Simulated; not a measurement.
**MgHgO2: a single-point run**

Wanted: a converged single-point run for MgHgO2, and a check of what comes out. The structure is shown as the input types it. The cell is built on a prototype (ordering on zincblende) and needn't be the phase found in nature.

Computed with an electronic-structure code (density functional or hybrid calculation with the settings of its input, plane waves (as first typed), unless a step's input says otherwise).

## 1. The system as given

It takes space group P-4m2 (No. 115, tetragonal). Conventional cell: a = 3.388 Å, b = 3.388 Å, c = 5.039 Å, α = 90.00°, β = 90.00°, γ = 90.00°. Around Mg (site symmetry -4m2) lie 4 O at 1.98 Å. O (site symmetry 2mm) has 2 Mg at 1.98 Å and 2 Hg at 2.26 Å as nearest neighbours. Around Hg (site symmetry -4m2) lie 4 O at 2.26 Å.


Structure file:

```
CELL_PARAMETERS angstrom
3.38785 0.00000 0.00000
0.00000 3.38785 0.00000
0.00000 0.00000 5.03950
ATOMIC_POSITIONS crystal
Mg 0.00000 0.00000 0.00000
O 0.00000 0.50000 0.20232
Hg 0.50000 0.50000 0.50000
O 0.50000 0.00000 0.79768
```

## 2. Input and run

input.yaml

```yaml
crystal:
  lattice:
    - [3.3878496251, 0.0, 0.0]
    - [0.0, 3.3878496251, 0.0]
    - [0.0, 0.0, 5.0394973193]
  atoms:
    - { symbol: Mg, position: [0.0, 0.0, 0.0] }
    - { symbol: O, position: [0.0, 0.5, 0.2023172479] }
    - { symbol: Hg, position: [0.5, 0.5, 0.5] }
    - { symbol: O, position: [0.5, 0.0, 0.7976827521] }
kpoints:
  mp_grid: { grid: [6, 6, 4] }
hamiltonian:
  xc: pbe
scf:
  occupations: { method: fermi_dirac, width: 0.02 }
  n_extra_bands: 5
  max_iter: 59
output:
  forces: true
  stress: true
  eigenvalues: true
total_charge: 100
```

The run is started by

```
> dft run input.yaml --threads 4 --pin off --max-ram 3686MiB --backend cpu --events-out ev --progress --plain --runs-dir out
```

Q: Will this input give a usable result? If not, why, and what should change?

The run ended at the input check. Its message: «inconsistent input (total_charge): 100 leaves -58.000 electrons of the 42 valence electrons — a charged cell must keep at least one electron»

In the input, total_charge is 100. The combination asked for isn't defined or isn't served.

What to do: delete total_charge (the default then holds).

The run behind this (4 atoms in its input) lasted 0.04 s of wall time on 4 threads of Arm Neoverse V1. The host was shared, and the program was a development build.
